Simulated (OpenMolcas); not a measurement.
# A workflow on triplet H2

Aim: a series of 9 runs (ROHF/6-31G**, CASSCF(2,2)/6-31G**, CASPT2(2,2)/6-31G**, CASPT2[IPEA 0](2,2)/6-31G**, SC-NEVPT2(2,2)/6-31G**, PC-NEVPT2(2,2)/6-31G**, MC-PDFT[tPBE](2,2)/6-31G**, MRCI(2,2)/6-31G**, and more) of triplet H2. 

The results are computed with OpenMolcas 26.06.

### Step 1. The system as given

H2 has 2 atoms, charge 0, and is taken as a triplet. SMILES of the parent species: `[H][H]`. Geometry: relaxed at PBE0-D4/def2-TZVP. That shape belongs to the parent species and isn't relaxed for this state.

Bond lengths: H1–H2 0.746 Å.

### Step 2. The energy at ROHF/6-31G(d,p) (spherical functions) (run 1)

step1.inp reads:

```
>>> EXPORT MOLCAS_PRINT=2

&gateway
 baslib = $CurrDir
 coord
 2
 angstrom
 H        0.319300      -0.099200       0.165500
 H       -0.319300       0.099200      -0.165500
 basis = 6-31Gss
 group = NoSym

&seward

&scf
 uhf
 spin = 3
 prorbitals = 1 1

&rasscf
 fileorb = $Project.UnaOrb
 spin = 3
 nactel = 2 0 0
 inactive = 0
 ras2 = 2
 outorbitals = Canonical
 orblisting = Nothing
```

The basis set 6-31G** is read from a file made from the Basis Set Exchange's data (not shown).

On the command line:

```console
$ export MOLCAS_MEM=1860
$ pymolcas step1.inp > step1.log
```

Log:

```text
--- Start Module: gateway ---
[...]
--- Stop Module: gateway /rc=_RC_ALL_IS_WELL_ ---
[...]
      Basis functions           10
[...]
--- Start Module: scf ---
[...]
       Convergence after   9 Iterations
[...]
::    Total SCF energy                                 -0.7632564950
[...]
      Total spin, S                                     1.0000000000
[...]
--- Stop Module: scf /rc=_RC_ALL_IS_WELL_ ---
--- Start Module: rasscf ---
[...]
      Number of active orbitals                  2
[...]
      Spin quantum number                      1.0
[...]
      Active orbitals                            2
[...]
      Number of CSFs                             1
[...]
      Number of root(s) required                 1
[...]
      Convergence after  4 iterations
[...]
      printout of CI-coefficients larger than  0.05 for root  1
      energy=      -0.763256
      conf/sym  11     Coeff  Weight
             1  uu   1.00000 1.00000
      Natural orbitals and occupation numbers for root  1
      sym 1:   1.000000   1.000000
      ************************************************************************************************************************
      *                                                    Final results                                                     *
[...]
::    RASSCF root number  1 Total energy:     -0.76325649
[...]
      Total electronic charge=    2.000000
      Total            charge=   -0.000000
[...]
      Dipole Moment (debye):
      Origin of the operator (angstrom)=    0.0000    0.0000    0.0000
                   X=  7.0291E-13               Y= -2.1894E-13               Z=  3.6337E-13           Total=  8.2101E-13
      Quadrupole Moment (debye*angstrom):
[...]
--- Stop Module: rasscf /rc=_RC_ALL_IS_WELL_ ---
[...]
```

Wall time 2.8 s (1 thread of Intel Xeon Platinum 8259CL at 2.50GHz (Skylake/Cascade Lake), shared host); peak memory 0.37 GiB.

### Step 3. A single-point energy at CASSCF(2,2)/6-31G(d,p) (spherical functions) (run 2)

step2.input reads:

```
>>> EXPORT MOLCAS_PRINT=2

&GATEWAY
 BasLib=$CurrDir
 Coord
 2
 angstrom
 H        0.319300      -0.099200       0.165500
 H       -0.319300       0.099200      -0.165500
 Basis=6-31Gss
 Group=NoSym

&SEWARD

&RASSCF
 FileOrb=$CurrDir/step1.RasOrb
 Spin=3
 Nactel=2 0 0
 Inactive=0
 Ras2=2
 OrbListing=Nothing
 OrbAppear=Compact
```

The basis set 6-31G** is read from a file made from the Basis Set Exchange's data (not shown).

On the command line:

```console
$ export MOLCAS_MEM=1860
$ pymolcas step2.input > step2.log
```

Log:

```text
--- Start Module: gateway ---
[...]
--- Stop Module: gateway /rc=_RC_ALL_IS_WELL_ ---
--- Start Module: seward ---
[...]
      Basis functions           10
--- Stop Module: seward /rc=_RC_ALL_IS_WELL_ ---
--- Start Module: rasscf ---
[...]
      Number of active orbitals                  2
[...]
      Spin quantum number                      1.0
[...]
      Active orbitals                            2
[...]
      Number of CSFs                             1
[...]
      Number of root(s) required                 1
[...]
      Convergence after  4 iterations
[...]
      printout of CI-coefficients larger than  0.05 for root  1
      energy=      -0.763256
      conf/sym  11     Coeff  Weight
             1  uu   1.00000 1.00000
      Natural orbitals and occupation numbers for root  1
      sym 1:   1.000000   1.000000
      ************************************************************************************************************************
      *                                                    Final results                                                     *
[...]
::    RASSCF root number  1 Total energy:     -0.76325649
[...]
      Total electronic charge=    2.000000
      Total            charge=   -0.000000
[...]
      Dipole Moment (debye):
      Origin of the operator (angstrom)=    0.0000    0.0000    0.0000
                   X=  7.0540E-13               Y= -2.1885E-13               Z=  3.6543E-13           Total=  8.2403E-13
      Quadrupole Moment (debye*angstrom):
[...]
--- Stop Module: rasscf /rc=_RC_ALL_IS_WELL_ ---
[...]
```

It took 2 s on 1 thread of Intel Xeon Platinum 8259CL at 2.50GHz (Skylake/Cascade Lake), shared host; peak memory 0.37 GiB.

Runs 3 to 7 aren't shown in full; the table further down has their settings and results.

### Step 4. A single-point energy at MRCI(2,2)/6-31G(d,p) (spherical functions) (run 8)

step8.input reads:

```
* H2 MRCI

&GATEWAY
 BasLib=$CurrDir
 Coord
 2
 angstrom
 H        0.319300      -0.099200       0.165500
 H       -0.319300       0.099200      -0.165500
 Basis=6-31Gss
 Group=NoSym

&SEWARD

&RASSCF
 FileOrb=$CurrDir/step2.RasOrb
 Spin=3
 Nactel=2 0 0
 Inactive=0
 Ras2=2
 OrbListing=Nothing
 OrbAppear=Compact

&MOTRA
 LumOrb
 Frozen=0

&GUGA
 Electrons=2
 Spin=3
 Inactive=0
 Active=2
 CIAll=1

&MRCI
 SDCI
```

The basis set 6-31G** is read from a file made from the Basis Set Exchange's data (not shown).

On the command line:

```console
$ export MOLCAS_MEM=1860
$ pymolcas step8.input > step8.log
```

Log:

```text
--- Start Module: gateway ---
[...]
--- Stop Module: gateway /rc=_RC_ALL_IS_WELL_ ---
[...]
      Basis functions           10
[...]
      Number of active orbitals                  2
[...]
      Spin quantum number                      1.0
[...]
      Active orbitals                            2
[...]
      Number of CSFs                             1
[...]
      Number of root(s) required                 1
[...]
      Convergence after  4 iterations
[...]
      printout of CI-coefficients larger than  0.05 for root  1
      energy=      -0.763256
      conf/sym  11     Coeff  Weight
             1  uu   1.00000 1.00000
      Natural orbitals and occupation numbers for root  1
      sym 1:   1.000000   1.000000
      ************************************************************************************************************************
      *                                                    Final results                                                     *
[...]
::    RASSCF root number  1 Total energy:     -0.76325649
[...]
      Dipole Moment (debye):
      Origin of the operator (angstrom)=    0.0000    0.0000    0.0000
                   X=  6.8624E-13               Y= -2.1321E-13               Z=  3.5725E-13           Total=  8.0250E-13
      Quadrupole Moment (debye*angstrom):
[...]
      *** WARNING: Default frozen orbitals is overwritten by user input.
      *** Default values:   0
[...]
--- Start Module: guga ---
[...]
--- Stop Module: guga /rc=_RC_ALL_IS_WELL_ ---
--- Start Module: mrci ---
[...]
       (But an ACPF correction will be computed)
       USE THE DEFAULT ACPF G-VALUE GFAC=   1.0000000000000000
[...]
                      CI ENERGY:    -0.76662661
[...]
                ACPF CORRECTION:    -0.00000000
[...]
      Total electronic charge=    2.000000
      Total            charge=   -0.000000
[...]
     ACPF CORRECTION:     -0.00000000
[...]
  CI State   1     Total energy:     -0.76662661     QDav:     -0.00000435     QACPF:     -0.00000000
[...]
--- Stop Module: mrci /rc=_RC_ALL_IS_WELL_ ---
[...]
```

Run time: 2.2 s. Hardware: 1 thread of Intel Xeon Platinum 8259CL at 2.50GHz (Skylake/Cascade Lake), shared host; peak memory 0.37 GiB.

### Step 5. A single-point energy at MRACPF(2,2)/6-31G(d,p) (spherical functions) (run 9)

step9.input reads:

```
&GATEWAY
 BasLib=$CurrDir
 Coord
 2
 angstrom
 H        0.319300      -0.099200       0.165500
 H       -0.319300       0.099200      -0.165500
 Basis=6-31Gss
 Group=NoSym

&SEWARD

&RASSCF
 FileOrb=$CurrDir/step2.RasOrb
 Spin=3
 Nactel=2 0 0
 Inactive=0
 Ras2=2
 OrbListing=Nothing
 OrbAppear=Compact

&MOTRA
 LumOrb
 Frozen=0

&GUGA
 Electrons=2
 Spin=3
 Inactive=0
 Active=2
 CIAll=1

&MRCI
 ACPF
```

The basis set 6-31G** is read from a file made from the Basis Set Exchange's data (not shown).

On the command line:

```console
$ export MOLCAS_MEM=1860
$ pymolcas step9.input > step9.log
```

Log:

```text
--- Start Module: gateway ---
[...]
--- Stop Module: gateway /rc=_RC_ALL_IS_WELL_ ---
[...]
      Basis functions           10
[...]
      Number of active orbitals                  2
[...]
      Spin quantum number                      1.0
[...]
      Active orbitals                            2
[...]
      Number of CSFs                             1
[...]
      Number of root(s) required                 1
[...]
      Convergence after  4 iterations
[...]
      printout of CI-coefficients larger than  0.05 for root  1
      energy=      -0.763256
      conf/sym  11     Coeff  Weight
             1  uu   1.00000 1.00000
      Natural orbitals and occupation numbers for root  1
      sym 1:   1.000000   1.000000
      ************************************************************************************************************************
      *                                                    Final results                                                     *
[...]
::    RASSCF root number  1 Total energy:     -0.76325649
[...]
      Dipole Moment (debye):
      Origin of the operator (angstrom)=    0.0000    0.0000    0.0000
                   X=  6.8624E-13               Y= -2.1321E-13               Z=  3.5725E-13           Total=  8.0250E-13
      Quadrupole Moment (debye*angstrom):
[...]
      *** WARNING: Default frozen orbitals is overwritten by user input.
      *** Default values:   0
[...]
--- Start Module: guga ---
[...]
--- Stop Module: guga /rc=_RC_ALL_IS_WELL_ ---
--- Start Module: mrci ---
[...]
       USE THE DEFAULT ACPF G-VALUE GFAC=   1.0000000000000000
[...]
    MR ACPF CALCULATION.
[...]
            REFERENCE CI ENERGY:    -0.76325649
[...]
        ACPF CORRELATION ENERGY:    -0.00337012
                    ACPF ENERGY:    -0.76662661
[...]
      Total electronic charge=    2.000000
      Total            charge=   -0.000000
[...]
  ACPF State   1     Total energy:     -0.76662661
[...]
--- Stop Module: mrci /rc=_RC_ALL_IS_WELL_ ---
[...]
```

Run time: 2.2 s. Hardware: 1 thread of Intel Xeon Platinum 8259CL at 2.50GHz (Skylake/Cascade Lake), shared host; peak memory 0.37 GiB.

### Step 6. Overview of the runs

| run | level | active rule | inactive | energy (Eh) | dipole moment (D) of the reference | wall time |
| --- | --- | --- | --- | --- | --- | --- |
| 1 | ROHF/6-31G** (spherical functions) | – | – | -0.763256 | 0.00 | 2.8 s |
| 2 | CASSCF(2,2)/6-31G** (spherical functions) | full valence | 0 | -0.763256 | 0.00 | 2 s |
| 3 | CASPT2(2,2)/6-31G** (spherical functions) | full valence | 0 | -0.765978 | 0.00 | 2.2 s |
| 4 | CASPT2[IPEA 0](2,2)/6-31G** (spherical functions) | full valence | 0 | -0.766199 | 0.00 | 2.1 s |
| 5 | SC-NEVPT2(2,2)/6-31G** (spherical functions) | full valence | 0 | crashed | – | 2.1 s |
| 6 | PC-NEVPT2(2,2)/6-31G** (spherical functions) | full valence | 0 | crashed | – | 2.2 s |
| 7 | MC-PDFT[tPBE](2,2)/6-31G** (spherical functions) | full valence | 0 | -0.772903 | 0.00 | 2.3 s |
| 8 | MRCI(2,2)/6-31G** (spherical functions) | full valence | 0 | -0.766627 | 0.00 | 2.2 s |
| 9 | MRACPF(2,2)/6-31G** (spherical functions) | full valence | 0 | -0.766627 | 0.00 | 2.2 s |

### Step 7. Results

| quantity | value |
| --- | --- |
| run 9, MRACPF(2,2)/6-31G**: total energy | -0.76663 Eh |
| run 9, MRACPF(2,2)/6-31G**: dipole moment (CASSCF density) | 0.00 D |

**Reading.** Below the ROHF energy at the same shape and in the same basis (6-31G**): CASSCF(2,2) +0.0 mEh; CASPT2(2,2) -2.7 mEh; CASPT2[IPEA 0](2,2) -2.9 mEh; MRCI(2,2) -3.4 mEh. Active-space methods hold only the correlation inside their space unless a perturbation or CI step follows. All runs together took 20 s, the longest 2.8 s. 2 of the 9 runs did not end normally.
